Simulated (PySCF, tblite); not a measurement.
# C₄H₆GaNO₂: geometry, infrared bands and NMR shifts

What infrared bands and NMR shifts should C₄H₆GaNO₂ (`[H]/N=C/C1=C[O][GaH2-][O+]=C1`) show?

Programs: tblite 0.8.0 and PySCF 2.14.0, with density-fitted response routines of our own. Each step states its level of theory. These are calculated values for one molecule in the gas phase, unless marked as measured. Atoms are numbered from 0 throughout.

## (1) The starting structure

14 atoms, charge 0, multiplicity 1; geometry from: force field or distance geometry start.

Bonds of the start (Å): N0–C1 1.29, C1–C2 1.50, C2–C3 1.36, C3–O4 1.40, O4–Ga5 1.82, Ga5–O6 1.83, O6–C7 1.26, C7–C2 1.49, N0–H8 1.05, C1–H9 1.08, C3–H10 1.08, Ga5–H11 1.61, Ga5–H12 1.60, C7–H13 1.09.

## (2) Optimising the geometry with GFN2-xTB

What the job is given:

```
{"job": {"kind": "relax", "xc": "GFN2-xTB", "basis": "xTB"}, "charge": 0, "multiplicity": 1}
N     -2.754200    -0.825700    -0.149900
C     -2.037300     0.237400     0.002400
C     -0.543200     0.150100     0.018700
C      0.131900     1.315000     0.181800
O      1.524300     1.403700     0.225900
Ga     2.581500    -0.067800     0.011300
O      1.344600    -1.394000    -0.195800
C      0.101200    -1.182200    -0.169400
H     -3.799800    -0.758700    -0.148500
H     -2.526800     1.189700     0.151400
H     -0.418800     2.231200     0.318200
H      3.455800    -0.320600     1.344900
H      3.479900     0.071700    -1.304800
H     -0.539900    -2.050300    -0.308400
```

Launch:

```sh
$ OMP_NUM_THREADS=1 python probes_run.py task.json out
```

One launch serves the whole session: the jobs run in the order shown.

Log:

```text
step      E/eV     max force
  0    -648.94250    4.540
  1    -649.47383    2.350
  2    -649.61034    1.873
  3    -649.70519    1.036
  4    -649.75944    0.449
  5    -649.77562    0.366
  6    -649.79724    0.309
  7    -649.80198    0.140
  8    -649.80350    0.096
  9    -649.80427    0.090
 10    -649.80516    0.081
 11    -649.80575    0.057
 12    -649.80606    0.043
 13    -649.80623    0.033
 14    -649.80638    0.032
 15    -649.80654    0.039
 16    -649.80672    0.039
 17    -649.80689    0.032
 18    -649.80701    0.026
 19    -649.80708    0.018
 20    -649.80711    0.017
 21    -649.80712    0.012
 22    -649.80713    0.009
```

The steps of the relaxation:

```
step  energy from step 0 (eV)  largest force (eV/Å)
   0                   0.0000                4.5399
   1                  -0.5313                2.3504
   2                  -0.6678                1.8731
   3                  -0.7627                1.0362
   4                  -0.8169                0.4495
   5                  -0.8331                0.3662
   6                  -0.8547                0.3093
   7                  -0.8595                0.1401
   8                  -0.8610                0.0957
   9                  -0.8618                0.0903
  10                  -0.8627                0.0810
  11                  -0.8632                0.0567
  12                  -0.8636                0.0433
  13                  -0.8637                0.0335
  14                  -0.8639                0.0322
  15                  -0.8640                0.0391
  16                  -0.8642                0.0393
  17                  -0.8644                0.0316
  18                  -0.8645                0.0264
  19                  -0.8646                0.0181
  20                  -0.8646                0.0167
  21                  -0.8646                0.0124
  22                  -0.8646                0.0090
```

Close pairs (by a distance rule), those that changed most:

```
   bond  before (Å)  after (Å)  change (Å)
  C3–O4       1.396      1.263      -0.132
 Ga5–O6       1.825      1.949      +0.124
 O4–Ga5       1.825      1.946      +0.121
  C2–C7       1.492      1.404      -0.088
Ga5–H11       1.615      1.535      -0.080
Ga5–H12       1.600      1.535      -0.065
  C1–C2       1.497      1.457      -0.040
  C2–C3       1.356      1.396      +0.040
```

The next job starts from the end point, and lists it.

## (3) Vibrational analysis with GFN2-xTB

What the job is given:

```
{"job": {"kind": "ir", "xc": "GFN2-xTB", "basis": "xTB"}, "charge": 0, "multiplicity": 1}
N     -2.736689    -0.866621    -0.156337
C     -2.042351     0.173020     0.002774
C     -0.586584     0.110580     0.008309
C      0.166616     1.272272     0.185374
O      1.427438     1.349528     0.210761
Ga     2.750623    -0.064104     0.018133
O      1.288757    -1.337365    -0.184803
C      0.047260    -1.130096    -0.166639
H     -3.742629    -0.724203    -0.145335
H     -2.450960     1.183550     0.147037
H     -0.378537     2.219561     0.316722
H      3.421747    -0.297193     1.378464
H      3.451588     0.104472    -1.336552
H     -0.616958    -1.993874    -0.300076
```

Log:

```text
mode    cm-1     km/mol
  1      60.7      0.05
  2     116.9     15.64
  3     173.5     15.44
  4     205.5     11.77
  5     207.6      0.49
  6     259.9      2.20
  7     277.7     10.15
  8     344.1      6.07
  9     350.7     10.23
 10     357.9     43.45
 11     431.2    171.83
 12     449.7     27.32
 13     500.0     32.50
 14     512.5    106.50
 15     669.6    365.40
 16     692.6      6.98
 17     761.7     33.04
 18     873.3      1.00
 19     943.3      0.10
 20     951.3      4.27
 21    1004.6     16.27
 22    1153.2     51.06
 23    1236.3     13.27
 24    1290.4     29.63
 25    1348.7     93.46
 26    1380.7     13.59
 27    1388.0    146.07
 28    1444.5    559.70
 29    1613.9    996.85
 30    1698.8    105.03
 31    1770.5    668.60
 32    1785.0     43.65
 33    2828.8     80.71
 34    2847.3     68.14
 35    2894.5      6.67
 36    3365.9      6.14
```

Which atoms move in the most intense modes:

```
cm⁻¹  km/mol                                 atoms
 431   171.8                    H12 40 %, H11 40 %
 512   106.5  H11 21 %, H12 21 %, O4 20 %, C3 13 %
 670   365.4           H11 38 %, H12 38 %, C1 11 %
1388   146.1             H9 38 %, C1 15 %, N0 12 %
1444   559.7             C2 48 %, C7 22 %, C3 19 %
1614   996.9             C3 32 %, C7 31 %, O6 11 %
1699   105.0                      C1 57 %, N0 36 %
1770   668.6                    H11 51 %, H12 47 %
```

## (4) NMR shieldings: PBE0/pcSseg-1

Same as in step 3 but for these lines:

```diff
@@ -1,2 +1,2 @@
-{"job": {"kind": "ir", "xc": "GFN2-xTB", "basis": "xTB"}, "charge": 0, "multiplicity": 1}
+{"job": {"kind": "nmr", "xc": "PBE0", "basis": "pcSseg-1"}, "charge": 0, "multiplicity": 1}
 N     -2.736689    -0.866621    -0.156337
```

Method: GIAO PBE0/pcSseg-1 NMR shielding, non-relativistic, gas phase.

Log:

```text
coarse grid: 58448 points
cycle   1  E = -2284.9827155500  dE =  8.472e-01  |g| = 1.313e+00  |ddm| = 3.749e+00
cycle   2  E = -2284.4821029190  dE =  5.006e-01  |g| = 2.104e+00  |ddm| = 2.518e+00
cycle   3  E = -2285.1723918496  dE = -6.903e-01  |g| = 4.009e-01  |ddm| = 2.001e+00
cycle   4  E = -2285.2023107124  dE = -2.992e-02  |g| = 8.706e-02  |ddm| = 3.840e-01
cycle   5  E = -2285.2032817818  dE = -9.711e-04  |g| = 1.201e-02  |ddm| = 5.987e-02
cycle   6  E = -2285.2033069645  dE = -2.518e-05  |g| = 6.134e-03  |ddm| = 1.573e-02
cycle   7  E = -2285.2033143716  dE = -7.407e-06  |g| = 2.257e-03  |ddm| = 7.355e-03
final grid: 123768 points
cycle   8  E = -2285.2033245516  dE =  2.516e-06  |g| = 4.092e-03  |ddm| = 6.873e-03
cycle   9  E = -2285.2033147659  dE =  9.786e-06  |g| = 7.837e-03  |ddm| = 1.177e-02
cycle  10  E = -2285.2033281948  dE = -1.343e-05  |g| = 3.321e-04  |ddm| = 7.724e-03
cycle  11  E = -2285.2033282186  dE = -2.380e-08  |g| = 7.125e-05  |ddm| = 3.049e-04
cycle  12  E = -2285.2033282194  dE = -8.431e-10  |g| = 1.394e-05  |ddm| = 5.693e-05
converged SCF energy = -2285.2033282194

GIAO shielding tensors (ppm)
atom      isotropic    diamagn.    paramagn.     s11        s22        s33       span
  0 N      -52.401     319.428    -371.829   -362.771    -46.712    252.278    615.049
  1 C       21.100     246.502    -225.402    -87.368     25.482    125.185    212.552
  2 C       67.470     267.530    -200.060    -27.884     69.907    160.387    188.271
  3 C       -7.719     245.049    -252.769    -98.881    -22.052     97.775    196.656
  4 O       19.941     401.539    -381.597   -208.988    -97.010    365.822    574.810
  5 Ga    1495.956    2637.154   -1141.197   1288.445   1368.757   1830.667    542.221
  6 O       -3.674     402.177    -405.852   -266.198   -130.710    385.885    652.083
  7 C      -11.988     246.210    -258.198   -104.720    -42.512    111.268    215.988
  8 H       21.624      27.848      -6.224     15.051     24.718     25.102     10.051
  9 H       23.331      29.768      -6.437     21.880     22.141     25.972      4.092
 10 H       23.164      29.764      -6.599     20.562     23.498     25.433      4.870
 11 H       26.721      28.198      -1.477     21.032     21.444     37.686     16.653
 12 H       26.722      28.197      -1.476     21.032     21.445     37.689     16.657
 13 H       21.715      29.832      -8.116     17.912     22.113     25.121      7.210
```

It took 43 s on 1 thread of Arm Neoverse V1, shared host; peak memory 0.98 GiB.

Shifts follow as δ = σ(reference) − σ, with reference shieldings (ppm) from runs at the same level and on the same kind of geometry: ¹H TMS 31.72, ¹³C TMS 186.9, ¹⁵N NH3 267.7, ¹⁷O H2O 336.1. The references are single molecules in the gas phase, so shifts against H2O, NH3, PH3, H3PO4 or CFCl3 are not on the usual liquid scales and can be off by tens of ppm. Atoms listed in one row are averaged.

```
   atoms                                           environment  σ (ppm)  δ (ppm)
  C3, C7                          alkene carbon bearing oxygen     -9.9    196.8
      C1                                            C=N carbon     21.1    165.8
      C2         β carbon of an enol-ether or enamine type C=C     67.5    119.5
      H8                         hydrogen on an imine nitrogen    21.62    10.09
H10, H13           hydrogen on an alkene carbon bearing oxygen    22.44     9.28
      H9                              hydrogen on a C=N carbon    23.33     8.39
H11, H12  hydrogen on a Ga bonded to 2 O, in a 6-membered ring    26.72     5.00
      N0                                        imine nitrogen    -52.4    320.1
  O4, O6          oxygen bonded to C, Ga, in a 6-membered ring      8.1    327.9
     Ga5           Ga bonded to 2 O, 2 H, in a 6-membered ring     1496        –
```

The run also stored atomic charges by several schemes (e):

```
 atoms  Mulliken    IAO  Hirshfeld  ESP fit
    N0     -0.37  -0.47      -0.23    -0.67
    C1      0.18   0.04       0.04     0.26
    C2     -0.56  -0.21      -0.08    -0.42
C3, C7      0.47   0.23       0.12     0.48
O4, O6     -0.58  -0.43      -0.19    -0.46
   Ga5      0.81   0.67       0.41     0.76
```

Mayer bond orders: N0–C1 2.00, C1–C2 1.04, C2–C3 1.33, C3–O4 1.40, O4–Ga5 0.41, Ga5–O6 0.40, O6–C7 1.44, C7–C2 1.29.

Ring of atoms C2, C3, O4, Ga5, O6, C7: NICS(0) 3.9, NICS(1) 0.4, NICS(1)zz 5.2 ppm (means of both faces).

Orbitals, density, ELF and potential are computed afterwards from the orbital file.

Frontier orbitals at PBE0/pcSseg-1, with the share of their density that lies nearest to each atom:

```
orbital  energy (eV)                    lies on
   HOMO        -7.21  C2 28 %; N0 17 %; O4 14 %
   LUMO        -2.25  C7 30 %; C3 24 %; O6 16 %
```

ELF in a plane through or near 12 of the atoms.

Ten even steps from ' ' (0.00) to '@' (1.00):
```
                                                        
                                                        
                                                        
                          --%%**..                      
                  ::--    ##@@@@**                      
                ::**##--..%%@@@@++  ++%%++              
                --%%%%##++++@@%%..::@@@@@@**            
                ::##==++##%%++--  ==@@@@@@==            
          ......  ==%%##==**@@++++**##%%==              
        ..::..++++..==::..++::==%%**##==::..++==        
        ..--::##==--::....++##==**++##%%##@@@@@@++      
        ..::..--==..%%##++==##**....##::--@@@@@@++      
          ......  ==**==%%--==%%--  @@@@%%####++..      
                  ++%%**##==@@@@%%  %%@@%%==..          
                  --%%%%--..@@@@@@..::##**::            
                  ..====..  %%@@%%..  ....              
                              ..                        
                                                        
                                                        
                                                        
```
The map spans 12.7 Å across and 9.7 Å up, centred on the molecule. Atoms in the plane (x, y in Å): N0 (2.8, -0.8), C1 (2.0, 0.2), C2 (0.6, 0.1), C3 (-0.2, 1.3), O4 (-1.5, 1.3), Ga5 (-2.7, -0.2), O6 (-1.2, -1.4), C7 (0.0, -1.1), H8 (3.8, -0.6), H9 (2.4, 1.3), H10 (0.3, 2.3), H13 (0.7, -2.0).

On the surface of density 0.002 e/bohr³ the electrostatic potential runs from -1.26 V near N0 to 1.55 V near H8.

## (5) Results

```
                                                               quantity                        value
                              strongest single infrared mode (GFN2-xTB)        1614 cm⁻¹, 997 km/mol
                                           zero-point energy (GFN2-xTB)                54.6 kcal/mol
¹³C shifts against TMS (PBE0/pcSseg-1, means over atoms taken as alike)      196.8, 165.8, 119.5 ppm
 ¹H shifts against TMS (PBE0/pcSseg-1, means over atoms taken as alike)  10.09, 9.28, 8.39, 5.00 ppm
                                 ¹⁵N shifts against NH3 (PBE0/pcSseg-1)                    320.1 ppm
¹⁷O shifts against H2O (PBE0/pcSseg-1, means over atoms taken as alike)                    327.9 ppm
                                       shieldings of Ga (PBE0/pcSseg-1)               Ga5 1496.0 ppm
                                  surface potential, least and greatest           -1.26 V and 1.55 V
```

Relaxing lowered the energy by 0.865 eV in 22 steps; the close pair that moved most is C3–O4, from 1.396 to 1.263 Å. No mode is imaginary among the 36: a minimum at this level. The strongest single mode, at 1614 cm⁻¹, is carried by C3, C7, O6. Unscaled tight-binding wavenumbers are off by several per cent, some by more. Its intensities can rank the bands wrongly. By nearest atom (PBE0/pcSseg-1), the HOMO sits on C2 28 %; N0 17 % and the LUMO on C7 30 %; C3 24 %. Spin-orbit coupling is left out, which matters for shieldings and couplings at and beside the heavy atoms.
